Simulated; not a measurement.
# HfF4: what a guessed cell relaxes into, part 2 of 2

The task: take a trial cell of HfF4 to zero force and stress.

DFT PBE, scalar-relativistic, plane waves, PAW. Earlier steps stand in the parts before.

## Step 4: Relaxation on the finer mesh

The end of the coarse run is made exact in the group found at a tolerance of 0.06 Å and reduced to its primitive cell.

input.yaml

```yaml
crystal:
  lattice:
    - [3.9283384492, 0.0, 0.0]
    - [0.0, 3.9283384492, 0.0]
    - [0.0, 0.0, 3.9283384492]
  atoms:
    - { symbol: Hf, position: [0.5, 0.5, 0.5] }
    - { symbol: F, position: [0.5, 0.0, 0.0] }
    - { symbol: F, position: [0.0, 0.5, 0.0] }
    - { symbol: F, position: [0.0, 0.0, 0.5] }
    - { symbol: F, position: [0.0, 0.0, 0.0] }
basis:
  ecutwfc: 420
kpoints:
  mp_grid: { grid: [10, 10, 10] }
hamiltonian:
  xc: pbe
scf:
  occupations: { method: gaussian, width: 0.1 }
output:
  forces: true
  stress: true
  eigenvalues: true
relax:
  adjacent_minimum: "off"
  f_tol: 0.01
  max_steps: 80
  cell: { stress_tol: 0.05 }
```

On the command line:

```bash
dft run input.yaml --threads 1 --pin off --max-ram 2048MiB --backend cpu --events-out ev --progress --plain --runs-dir out
```

Output:

```text
Warning: RAYON_NUM_THREADS=1 ignored (pool sized by the plan → 1); use --threads N
Engine: dft, x86_64-unknown-linux-gnu
Pseudopotentials: kind: paw
Pseudopotential: Hf, paw, valence charge 26, recommended cutoff 420 eV (normal), Hf.paw
Pseudopotential: F, paw, valence charge 7, recommended cutoff 420 eV (normal), F.paw
Functional definition: PBE
  parameter kappa = 0.804
  parameter beta = 0.06672455060314922
  exchange = pbe_x(kappa = kappa, mu = beta*pi^2/3)
  correlation = pbe_c(beta = beta)
Crystal: 5 atoms, lattice volume = 60.622 Å³
Basis set: ecut = 420 eV, 1213 PW (Γ), exchange–correlation on 54×54×54 points (8 copies of the dense FFT grid, shifted against one another)
Bands: 33, of which v1, the nominal top of the filled ones, is band 27 counted from 1 (26 counted from 0)
Symmetry: 48 space group operations
Space group: Pm-3m (ITA 221), of the structure as read, at distance tolerance 3.9e-5 Å
k-points: 56 of 1000
Non-local potential: Hf, projectors of the file, l = 0: 3, l = 1: 2, l = 2: 2, l = 3: 3
Non-local potential: F, projectors of the file, l = 0: 2, l = 1: 2, l = 2: 1
PAW form: soft (Blöchl's): semilocal exchange-correlation on the pseudo side does not see the compensation charge
PAW one-centre angular grid: Hf, 590 points (default); XC on 64 Gauss nodes
PAW one-centre angular grid: F, 110 points (default); XC on 64 Gauss nodes
Initial density: superposition of atomic densities (neutral atoms: chi_scale 0, normalization atom), corrected by the library's trained network
Initial wavefunctions: pseudopotential atomic-orbital guess
Functional: x = pbe(κ = 0.804, μ = 0.2195149727645171), c = pbe(β = 0.06672455060314922)
SCF iter   1: F=—  HF=-18947.263597 eV  |F-HF|=—  |Δ(HF+E_count)|=         —  Δρ=8.95e-3  dr2=4.77e-2  ethr=1.77e-3  ⟨swp⟩=4.9  Hψ=6147  notcnv=0
preconditioner: auto → Kerker (q_TF=auto, 2.676 Å⁻¹)  [metal: Δε(μ)=0.021 eV  Ē_g=14.744 eV  σ=0.100 eV  W_gap=0.12  n_scr=18 (ndim 8)  ℏωp=34.4 eV  f_vac=0.000  D(μ)=8.37/eV (n_scr^D=122)]
SCF iter   2: F=—  HF=-18947.263329 eV  |F-HF|=—  |Δ(HF+E_count)|=   2.68e-4  Δρ=4.48e-3  dr2=1.27e-2  ethr=8.83e-5  ⟨swp⟩=1.0  Hψ=2296  notcnv=0
SCF iter   3: F=—  HF=-18947.263179 eV  |F-HF|=—  |Δ(HF+E_count)|=   1.50e-4  Δρ=1.02e-3  dr2=8.24e-4  ethr=2.35e-5  ⟨swp⟩=1.0  Hψ=1829  notcnv=0
SCF iter   4: F=—  HF=-18947.263268 eV  |F-HF|=—  |Δ(HF+E_count)|=   8.91e-5  Δρ=2.12e-4  dr2=1.05e-5  ethr=1.53e-6  ⟨swp⟩=2.0  Hψ=2464  notcnv=0
SCF iter   5: F=—  HF=-18947.263171 eV  |F-HF|=—  |Δ(HF+E_count)|=   9.74e-5  Δρ=1.46e-4  dr2=1.66e-5  ethr=1.94e-8  ⟨swp⟩=2.0  Hψ=3391  notcnv=0
SCF iter   6: F=—  HF=-18947.263169 eV  |F-HF|=—  |Δ(HF+E_count)|=   1.20e-6  Δρ=4.58e-5  dr2=1.19e-6  ethr=1.94e-8  ⟨swp⟩=2.0  Hψ=2413  notcnv=0
SCF iter   7: F=-18947.263170 eV  HF=-18947.263170 eV  |F-HF|=3.14e-8  |Δ(HF+E_count)|=   1.53e-7  Δρ=1.22e-5  dr2=7.69e-8  ethr=1.85e-10  ⟨swp⟩=4.3  Hψ=7111  notcnv=0
SCF 1 converged in 7 iterations: F = -18947.263170 eV  dr2 = 7.69e-8
relax step   1: F+E_penalty+E_count = -18947.26316961 eV  Δ(F+E_penalty+E_count) = +0.000e0 eV  max|allowed force component| = 3.208e-29 eV/Å  Δτ_max = 0.0000 Å  P = +0.707 GPa  Ω = 60.622 Å³  (7 SCF iters, dr2 threshold 1.00e-7 eV, accepted)
Crystal: 5 atoms, lattice volume = 61.074 Å³
Initial density: handed on by an earlier stage of this run
Initial wavefunctions: those handed on with the density
iter 1 solved again at ethr=1.20e-4 eV; its pass at ethr=3.10e-3 eV (dr2=6.47e-2 eV) is discarded
SCF iter   1: F=—  HF=-18947.264912 eV  |F-HF|=—  |Δ(HF+E_count)|=         —  Δρ=7.91e-3  dr2=6.47e-2  ethr=1.20e-4  ⟨swp⟩=1.0  Hψ=6503  notcnv=0
preconditioner: auto → Kerker (q_TF=auto, 2.673 Å⁻¹)  [metal: Δε(μ)=0.004 eV  Ē_g=14.724 eV  σ=0.100 eV  W_gap=0.02  n_scr=18 (ndim 8)  ℏωp=34.3 eV  f_vac=0.000  D(μ)=7.56/eV (n_scr^D=92)]
SCF iter   2: F=—  HF=-18947.262466 eV  |F-HF|=—  |Δ(HF+E_count)|=   2.45e-3  Δρ=3.25e-3  dr2=1.37e-2  ethr=1.20e-4  ⟨swp⟩=1.0  Hψ=1848  notcnv=0
SCF iter   3: F=—  HF=-18947.261702 eV  |F-HF|=—  |Δ(HF+E_count)|=   7.64e-4  Δρ=8.11e-4  dr2=5.22e-4  ethr=2.53e-5  ⟨swp⟩=1.0  Hψ=1848  notcnv=0
SCF iter   4: F=—  HF=-18947.261694 eV  |F-HF|=—  |Δ(HF+E_count)|=   7.32e-6  Δρ=3.56e-4  dr2=3.23e-5  ethr=9.67e-7  ⟨swp⟩=2.0  Hψ=2923  notcnv=0
SCF iter   5: F=—  HF=-18947.261618 eV  |F-HF|=—  |Δ(HF+E_count)|=   7.63e-5  Δρ=1.28e-4  dr2=5.19e-6  ethr=5.97e-8  ⟨swp⟩=2.0  Hψ=3403  notcnv=0
SCF iter   6: F=—  HF=-18947.261620 eV  |F-HF|=—  |Δ(HF+E_count)|=   2.29e-6  Δρ=3.90e-5  dr2=7.30e-7  ethr=9.61e-9  ⟨swp⟩=2.3  Hψ=3343  notcnv=0
SCF iter   7: F=-18947.261620 eV  HF=-18947.261620 eV  |F-HF|=2.13e-8  |Δ(HF+E_count)|=   1.05e-7  Δρ=1.42e-5  dr2=1.01e-7  ethr=9.26e-10  ⟨swp⟩=4.6  Hψ=6187  notcnv=0
SCF 2 converged in 7 iterations: F = -18947.261620 eV  dr2 = 1.01e-7
relax step   2: F+E_penalty+E_count = -18947.26162035 eV  Δ(F+E_penalty+E_count) = +1.549e-3 eV  max|allowed force component| = 5.306e-29 eV/Å  Δτ_max = 0.0000 Å  P = -0.137 GPa  Ω = 61.074 Å³  energy of the carried Pulay correction = -2.348e-3 eV  (7 SCF iters, dr2 threshold 5.00e-7 eV, accepted)
Crystal: 5 atoms, lattice volume = 61.000 Å³
iter 1 solved again at ethr=3.15e-6 eV; its pass at ethr=3.10e-3 eV (dr2=1.70e-3 eV) is discarded
SCF iter   1: F=—  HF=-18947.262165 eV  |F-HF|=—  |Δ(HF+E_count)|=         —  Δρ=1.29e-3  dr2=1.69e-3  ethr=3.15e-6  ⟨swp⟩=1.0  Hψ=6354  notcnv=0
preconditioner: auto → Kerker (q_TF=auto, 2.673 Å⁻¹)  [metal: Δε(μ)=0.019 eV  Ē_g=14.727 eV  σ=0.100 eV  W_gap=0.10  n_scr=18 (ndim 8)  ℏωp=34.3 eV  f_vac=0.000  D(μ)=8.14/eV (n_scr^D=122)]
SCF iter   2: F=—  HF=-18947.262110 eV  |F-HF|=—  |Δ(HF+E_count)|=   5.53e-5  Δρ=5.30e-4  dr2=3.50e-4  ethr=3.13e-6  ⟨swp⟩=1.0  Hψ=1848  notcnv=0
SCF iter   3: F=—  HF=-18947.262091 eV  |F-HF|=—  |Δ(HF+E_count)|=   1.87e-5  Δρ=1.41e-4  dr2=1.83e-5  ethr=6.49e-7  ⟨swp⟩=1.0  Hψ=1848  notcnv=0
SCF iter   4: F=—  HF=-18947.262034 eV  |F-HF|=—  |Δ(HF+E_count)|=   5.64e-5  Δρ=8.59e-5  dr2=4.65e-6  ethr=3.40e-8  ⟨swp⟩=2.3  Hψ=3364  notcnv=0
SCF iter   5: F=—  HF=-18947.262034 eV  |F-HF|=—  |Δ(HF+E_count)|=   5.96e-7  Δρ=4.06e-5  dr2=5.53e-7  ethr=8.61e-9  ⟨swp⟩=2.0  Hψ=2240  notcnv=0
SCF iter   6: F=—  HF=-18947.262034 eV  |F-HF|=—  |Δ(HF+E_count)|=   2.38e-7  Δρ=1.31e-5  dr2=1.29e-7  ethr=1.02e-9  ⟨swp⟩=2.4  Hψ=2963  notcnv=0
SCF iter   7: F=-18947.262034 eV  HF=-18947.262034 eV  |F-HF|=4.11e-10  |Δ(HF+E_count)|=   1.26e-8  Δρ=2.54e-6  dr2=4.18e-9  ethr=8.67e-11  ⟨swp⟩=3.9  Hψ=5497  notcnv=0
SCF 3 converged in 7 iterations: F = -18947.262034 eV  dr2 = 4.18e-9
relax step   3: F+E_penalty+E_count = -18947.26203411 eV  Δ(F+E_penalty+E_count) = -4.138e-4 eV  max|allowed force component| = 1.194e-29 eV/Å  Δτ_max = 0.0000 Å  P = -0.001 GPa  Ω = 61.000 Å³  energy of the carried Pulay correction = -1.966e-3 eV  (7 SCF iters, dr2 threshold 4.68e-8 eV, accepted)
Initial wavefunctions: pseudopotential atomic-orbital guess (no wavefunctions were taken with the density)
iter 1 solved again at ethr=6.49e-8 eV; its pass at ethr=3.10e-3 eV (dr2=3.51e-5 eV) is discarded
SCF iter   1: F=—  HF=-18947.263934 eV  |F-HF|=—  |Δ(HF+E_count)|=         —  Δρ=1.48e-4  dr2=7.31e-6  ethr=6.49e-8  ⟨swp⟩=3.0  Hψ=11080  notcnv=0
preconditioner: auto → Kerker (q_TF=auto, 2.673 Å⁻¹)  [metal: Δε(μ)=0.003 eV  Ē_g=14.724 eV  σ=0.100 eV  W_gap=0.02  n_scr=18 (ndim 8)  ℏωp=34.3 eV  f_vac=0.000  D(μ)=8.05/eV (n_scr^D=122)]
SCF iter   2: F=—  HF=-18947.263907 eV  |F-HF|=—  |Δ(HF+E_count)|=   2.70e-5  Δρ=6.01e-5  dr2=7.65e-7  ethr=1.35e-8  ⟨swp⟩=2.0  Hψ=3179  notcnv=0
SCF iter   3: F=—  HF=-18947.263918 eV  |F-HF|=—  |Δ(HF+E_count)|=   1.07e-5  Δρ=3.36e-5  dr2=2.47e-7  ethr=1.42e-9  ⟨swp⟩=1.0  Hψ=1848  notcnv=0
SCF iter   4: F=—  HF=-18947.263921 eV  |F-HF|=—  |Δ(HF+E_count)|=   2.87e-6  Δρ=3.83e-6  dr2=1.23e-8  ethr=4.57e-10  ⟨swp⟩=2.0  Hψ=3108  notcnv=0
SCF iter   5: F=—  HF=-18947.263921 eV  |F-HF|=—  |Δ(HF+E_count)|=   3.51e-9  Δρ=2.30e-6  dr2=3.12e-9  ethr=2.28e-11  ⟨swp⟩=2.0  Hψ=2831  notcnv=0
SCF iter   6: F=—  HF=-18947.263921 eV  |F-HF|=—  |Δ(HF+E_count)|=  1.06e-10  Δρ=9.34e-7  dr2=6.00e-10  ethr=5.77e-12  ⟨swp⟩=1.5  Hψ=2428  notcnv=0
SCF iter   7: F=—  HF=-18947.263921 eV  |F-HF|=—  |Δ(HF+E_count)|=  3.64e-11  Δρ=3.73e-7  dr2=9.15e-11  ethr=1.11e-12  ⟨swp⟩=1.1  Hψ=1853  notcnv=0
SCF iter   8: F=-18947.263921 eV  HF=-18947.263921 eV  |F-HF|=7.28e-12  |Δ(HF+E_count)|=  1.09e-11  Δρ=4.85e-8  dr2=1.07e-12  ethr=1.00e-12  ⟨swp⟩=3.9  Hψ=5657  notcnv=0
SCF 4 converged in 8 iterations: F = -18947.263921 eV  dr2 = 1.07e-12
relax step   4: F+E_penalty+E_count = -18947.26392082 eV  Δ(F+E_penalty+E_count) = -1.887e-3 eV  max|allowed force component| = 1.244e-29 eV/Å  Δτ_max = 0.0000 Å  P = +0.068 GPa  Ω = 61.000 Å³  stress off target by 6.81e-2 GPa  SCF on the basis re-selected at this cell (its energy is not comparable with the rows above)  (8 SCF iters)
basis re-selected at this cell: Δ(F+E_penalty+E_count) = -1.887e-3 eV, ΔP = +0.069 GPa vs the last step (what re-selecting the basis moved, of the pressure what is left beyond the Pulay correction that the steps carried, after the strain that the cell walked since its last selection, with what the two solves' SCF thresholds leave and, on support functions, any second-order correction that the steps lacked; it is no measure of the basis error at this ecutwfc). This SCF's stress stands 6.81e-2 GPa from its target on what of the cell is left free (relax.cell.stress_tol is 5.00e-2 GPa) and its largest allowed force component is 1.24e-29 eV/Å (relax.f_tol is 1.00e-2 eV/Å): not within both, so this SCF does not close the relaxation
Crystal: 5 atoms, lattice volume = 61.037 Å³
iter 1 solved again at ethr=9.98e-7 eV; its pass at ethr=3.10e-3 eV (dr2=5.39e-4 eV) is discarded
SCF iter   1: F=—  HF=-18947.263810 eV  |F-HF|=—  |Δ(HF+E_count)|=         —  Δρ=7.22e-4  dr2=5.38e-4  ethr=9.98e-7  ⟨swp⟩=1.0  Hψ=6352  notcnv=0
preconditioner: auto → Kerker (q_TF=auto, 2.673 Å⁻¹)  [metal: Δε(μ)=0.003 eV  Ē_g=14.723 eV  σ=0.100 eV  W_gap=0.02  n_scr=18 (ndim 8)  ℏωp=34.3 eV  f_vac=0.000  D(μ)=8.01/eV (n_scr^D=122)]
SCF iter   2: F=—  HF=-18947.263795 eV  |F-HF|=—  |Δ(HF+E_count)|=   1.54e-5  Δρ=3.03e-4  dr2=1.17e-4  ethr=9.96e-7  ⟨swp⟩=1.0  Hψ=1848  notcnv=0
SCF iter   3: F=—  HF=-18947.263786 eV  |F-HF|=—  |Δ(HF+E_count)|=   8.32e-6  Δρ=7.83e-5  dr2=5.72e-6  ethr=2.17e-7  ⟨swp⟩=1.0  Hψ=1848  notcnv=0
SCF iter   4: F=—  HF=-18947.263737 eV  |F-HF|=—  |Δ(HF+E_count)|=   4.95e-5  Δρ=8.83e-5  dr2=4.53e-6  ethr=1.06e-8  ⟨swp⟩=2.1  Hψ=3379  notcnv=0
SCF iter   5: F=—  HF=-18947.263737 eV  |F-HF|=—  |Δ(HF+E_count)|=   1.60e-8  Δρ=5.18e-5  dr2=1.58e-6  ethr=8.39e-9  ⟨swp⟩=1.0  Hψ=1848  notcnv=0
SCF iter   6: F=—  HF=-18947.263737 eV  |F-HF|=—  |Δ(HF+E_count)|=   1.29e-7  Δρ=8.03e-6  dr2=3.19e-8  ethr=2.93e-9  ⟨swp⟩=1.0  Hψ=1848  notcnv=0
SCF iter   7: F=-18947.263737 eV  HF=-18947.263737 eV  |F-HF|=4.14e-9  |Δ(HF+E_count)|=   8.68e-9  Δρ=2.43e-6  dr2=4.32e-9  ethr=2.15e-11  ⟨swp⟩=4.0  Hψ=6328  notcnv=0
SCF 5 converged in 7 iterations: F = -18947.263737 eV  dr2 = 4.32e-9
relax step   5: F+E_penalty+E_count = -18947.26373684 eV  Δ(F+E_penalty+E_count) = +1.840e-4 eV  max|allowed force component| = 8.834e-29 eV/Å  Δτ_max = 0.0000 Å  P = +0.004 GPa  Ω = 61.037 Å³  energy of the carried Pulay correction = -1.923e-4 eV  (7 SCF iters, dr2 threshold 1.16e-8 eV, accepted)
iter 1 solved again at ethr=5.20e-8 eV; its pass at ethr=3.10e-3 eV (dr2=2.81e-5 eV) is discarded
SCF iter   1: F=—  HF=-18947.263860 eV  |F-HF|=—  |Δ(HF+E_count)|=         —  Δρ=7.92e-5  dr2=4.18e-6  ethr=5.20e-8  ⟨swp⟩=3.0  Hψ=11165  notcnv=0
preconditioner: auto → Kerker (q_TF=auto, 2.673 Å⁻¹)  [metal: Δε(μ)=0.003 eV  Ē_g=14.722 eV  σ=0.100 eV  W_gap=0.02  n_scr=18 (ndim 8)  ℏωp=34.3 eV  f_vac=0.000  D(μ)=8.05/eV (n_scr^D=122)]
SCF iter   2: F=—  HF=-18947.263813 eV  |F-HF|=—  |Δ(HF+E_count)|=   4.70e-5  Δρ=3.67e-5  dr2=7.58e-7  ethr=7.74e-9  ⟨swp⟩=2.0  Hψ=3180  notcnv=0
SCF iter   3: F=—  HF=-18947.263813 eV  |F-HF|=—  |Δ(HF+E_count)|=   1.97e-8  Δρ=2.29e-5  dr2=3.05e-7  ethr=1.40e-9  ⟨swp⟩=1.0  Hψ=1848  notcnv=0
SCF iter   4: F=—  HF=-18947.263813 eV  |F-HF|=—  |Δ(HF+E_count)|=   2.28e-8  Δρ=9.43e-6  dr2=6.32e-8  ethr=5.65e-10  ⟨swp⟩=1.0  Hψ=1848  notcnv=0
SCF iter   5: F=—  HF=-18947.263813 eV  |F-HF|=—  |Δ(HF+E_count)|=   1.30e-9  Δρ=8.09e-6  dr2=4.25e-8  ethr=1.17e-10  ⟨swp⟩=1.0  Hψ=1848  notcnv=0
SCF iter   6: F=—  HF=-18947.263813 eV  |F-HF|=—  |Δ(HF+E_count)|=   1.81e-9  Δρ=6.17e-6  dr2=2.55e-8  ethr=7.88e-11  ⟨swp⟩=1.0  Hψ=1848  notcnv=0
SCF iter   7: F=—  HF=-18947.263813 eV  |F-HF|=—  |Δ(HF+E_count)|=   1.78e-9  Δρ=2.60e-6  dr2=4.68e-9  ethr=4.73e-11  ⟨swp⟩=1.0  Hψ=1848  notcnv=0
SCF iter   8: F=—  HF=-18947.263813 eV  |F-HF|=—  |Δ(HF+E_count)|=  8.37e-11  Δρ=2.27e-6  dr2=3.49e-9  ethr=8.66e-12  ⟨swp⟩=1.0  Hψ=1848  notcnv=0
SCF iter   9: F=—  HF=-18947.263813 eV  |F-HF|=—  |Δ(HF+E_count)|=  2.66e-10  Δρ=8.86e-7  dr2=5.15e-10  ethr=6.47e-12  ⟨swp⟩=1.0  Hψ=1848  notcnv=0
SCF iter  10: F=-18947.263813 eV  HF=-18947.263813 eV  |F-HF|=7.28e-12  |Δ(HF+E_count)|=  5.09e-11  Δρ=3.87e-8  dr2=7.61e-13  ethr=1.00e-12  ⟨swp⟩=3.0  Hψ=5984  notcnv=0
SCF 6 converged in 10 iterations: F = -18947.263813 eV  dr2 = 7.61e-13
relax step   6: F+E_penalty+E_count = -18947.26381325 eV  Δ(F+E_penalty+E_count) = -7.641e-5 eV  max|allowed force component| = 3.660e-29 eV/Å  Δτ_max = 0.0000 Å  P = +0.007 GPa  Ω = 61.037 Å³  stress off target by 6.79e-3 GPa  SCF on the basis re-selected at this cell (its energy is not comparable with the rows above)  (10 SCF iters)
basis re-selected at this cell: Δ(F+E_penalty+E_count) = -7.641e-5 eV, ΔP = +0.003 GPa vs the last step (what re-selecting the basis moved, of the pressure what is left beyond the Pulay correction that the steps carried, after the strain that the cell walked since its last selection, with what the two solves' SCF thresholds leave and, on support functions, any second-order correction that the steps lacked; it is no measure of the basis error at this ecutwfc). This SCF's stress stands 6.79e-3 GPa from its target on what of the cell is left free (relax.cell.stress_tol is 5.00e-2 GPa) and its largest allowed force component is 3.66e-29 eV/Å (relax.f_tol is 1.00e-2 eV/Å): within both
SCF converged after 10 iterations
Free energy (F): -18947.263813 eV
Harris-Foulkes:  -18947.263813 eV  (|F-HF|=7.28e-12)
Internal energy: -18947.223517 eV  (E = F + TS)
E sigma→0 (E₀):  -18947.243665 eV
Entropy (-TS):   -0.040297 eV (-8.059 meV/atom)
Fermi energy:    10.724995 eV
--- Per-component energies (eV) ---
  E_band       = -267.313901
  E_kinetic    = 1230.479643
  E_local      = -7558.457796  (includes V_loc(G=0)·N_el)
  E_nonlocal   = -952.134687
  E_hartree    = 3250.555025
  E_xc         = -610.983059
  E_vxc        = -664.671640  (∫ρ·V_xc dr)
  E_paw        = -7720.708103  (= ΣΔE_a)
  E_vpaw       = 1176.352350  (= ΣTr[D̂ρ^β])
  E_aug_tail   = 0.008194  (compensation charges beyond the density's cutoff)
  E_ewald      = -6585.982733
  E_smearing   = -0.040297  (= −TS)
  E_closure    = -0.000000  (closes the sum)
  Σ components = -18947.263813   (vs F -18947.263813, Δ=0.00e0)
--- Forces (eV/Å), atoms counted from 1 ---
  atom   1  Hf    -0.00000000     0.00000000    -0.00000000
  atom   2  F     -0.00000000    -0.00000000     0.00000000
  atom   3  F     -0.00000000    -0.00000000     0.00000000
  atom   4  F      0.00000000    -0.00000000    -0.00000000
  atom   5  F     -0.00000000     0.00000000    -0.00000000
  max |Σ_I F_I| component: 6.94e-29 eV/Å
--- Stress (GPa, compression-positive) ---
        0.006787      -0.000000      -0.000000
       -0.000000       0.006787       0.000000
       -0.000000       0.000000       0.006787
  P = ⅓ Tr σ = 0.0068 GPa (0.068 kbar)
--- Band table (eV; the first three rows and the last of 56) ---
  k-point 0: bands = ["-54.9250", "-23.3350", "-23.3350", "-23.3350", "-14.2223", "-12.5301", "-12.5301", "-9.8218", "-4.9437", "-4.9232", "-4.9232", "-4.9232", "-4.8982", "-4.8982", "-4.8982", "3.2730", "3.2730", "3.2730", "5.8221", "5.8221", "5.8221", "6.1276", "6.1276", "6.1276", "9.4231", "9.6580", "9.6580", "10.9270", "10.9270", "10.9270", "11.3250", "11.3250", "11.3250"]
  k-point 1: bands = ["-54.9249", "-23.3389", "-23.3347", "-23.3347", "-14.1895", "-12.5493", "-12.5287", "-9.8565", "-4.9437", "-4.9229", "-4.9229", "-4.9226", "-4.8986", "-4.8981", "-4.8981", "3.2889", "3.2889", "3.3794", "5.7300", "5.7821", "5.7821", "6.0367", "6.0982", "6.0982", "9.6566", "9.7744", "9.7938", "10.7629", "10.9217", "10.9217", "11.3334", "11.4148", "11.4148"]
  k-point 2: bands = ["-54.9247", "-23.3490", "-23.3339", "-23.3339", "-14.0972", "-12.6071", "-12.5249", "-9.9449", "-4.9439", "-4.9223", "-4.9223", "-4.9211", "-4.8996", "-4.8977", "-4.8977", "3.3312", "3.3312", "3.6433", "5.5126", "5.6846", "5.6846", "5.8998", "6.0172", "6.0172", "9.9640", "10.1285", "10.1929", "10.5022", "10.9104", "10.9104", "11.3557", "11.6446", "11.6446"]
  k-point 55: bands = ["-54.9230", "-23.3619", "-23.3619", "-23.3619", "-12.8156", "-12.8156", "-12.8156", "-11.3929", "-4.9452", "-4.9195", "-4.9195", "-4.9195", "-4.9003", "-4.9003", "-4.9003", "4.1959", "4.1959", "4.1959", "6.2956", "6.4879", "6.4879", "6.4879", "6.9221", "6.9221", "7.8174", "7.8174", "7.8174", "11.0193", "11.0193", "11.0193", "11.8927", "11.8927", "12.9859"]
--- Relaxed structure (4 steps of the walk, 4 accepted, 2 SCFs on fresh bases) ---
  F+E_penalty+E_count = -18947.26381325 eV   max|allowed force component| = 3.660e-29 eV/Å   (the final SCF, on the basis selected at the relaxed cell)
  cell:  # Å, volume = 61.0369 Å³
    - [3.9372912566144915, -6.419766481290786e-35, 6.419766481290786e-35]
    - [6.419766481290787e-35, 3.9372912566144915, 6.419766481290786e-35]
    - [1.2839532962581572e-34, 6.419766481290786e-35, 3.9372912566144915]
  atoms:
    - { symbol: Hf, position: [0.49999999999999994, 0.49999999999999994, 0.49999999999999994] }
    - { symbol: F, position: [0.49999999999999994, 2.8088144091252828e-36, 3.0641611733438867e-37] }
    - { symbol: F, position: [1.945211428357999e-46, 0.49999999999999994, 3.0641611734553544e-37] }
    - { symbol: F, position: [5.106935290783574e-37, -3.319507937921982e-36, 0.49999999999999994] }
    - { symbol: F, position: [4.596241760270725e-36, 2.0427741156871286e-36, -7.149709404983075e-37] }
```

It took 26 s on 1 thread of Intel Xeon Platinum 8488C (Sapphire Rapids), shared host; peak memory 0.44 GiB.

The steps of the relaxation:

```csv
step,energy from step 1 (eV/cell),largest force component (eV/Å),pressure (GPa),volume (Å³)
1,0.0000,0.0000,0.71,60.62
2,0.0015,0.0000,-0.14,61.07
3,0.0011,0.0000,0.00,61.00
4,-0.0008,0.0000,0.07,61.00
5,-0.0006,0.0000,0.00,61.04
6,-0.0006,0.0000,0.01,61.04
```

Step 1 is the start. Steps 4, 6 each repeat the geometry before them on a plane-wave basis chosen anew, so the energy can jump there without any move. The walk judges its steps with a correction for the finite basis (Pulay term) that this column leaves out, so accepted steps can climb here and lower ones be refused.

|  | before | after | change |
| --- | --- | --- | --- |
| a (Å) | 3.928 | 3.937 | +0.2 % |
| b (Å) | 3.928 | 3.937 | +0.2 % |
| c (Å) | 3.928 | 3.937 | +0.2 % |
| volume (Å³/atom) | 12.12 | 12.21 | +0.7 % |
| shortest distance (Å) | 1.964 | 1.969 | +0.2 % |
| space group (0.01 Å) | Pm-3m | Pm-3m | same |

Forces and stress were held to the start's 48 operations: a distortion of lower symmetry was not tested.

## Step 5: Results

The summary covers parts 1 to 2. Changes of volume or cell count from the first structure of part 1.

| quantity | value |
| --- | --- |
| symmetry at the end (tolerance 0.05 Å) | space group Pm-3m (No. 221) |
| conventional cell | a = 3.937 Å, b = 3.937 Å, c = 3.937 Å, α = 90.00°, β = 90.00°, γ = 90.00° |
| volume | 12.21 Å³/atom |
| energy over the elements (uncorrected; H, N, O, F and Cl as molecules) | -0.70 eV/atom |
| gap on the mesh | none (metal) |

In words: The space group Pm-3m (No. 221) is kept, and the volume per atom shrinks by 14.4 % from the first guess. A negative formation energy is needed for stability but isn't enough; other structures and compounds were not set against it here. No finished test with a distortion of lower symmetry is shown, so the end may be a saddle point. The runs treat Hf without spin-orbit coupling.
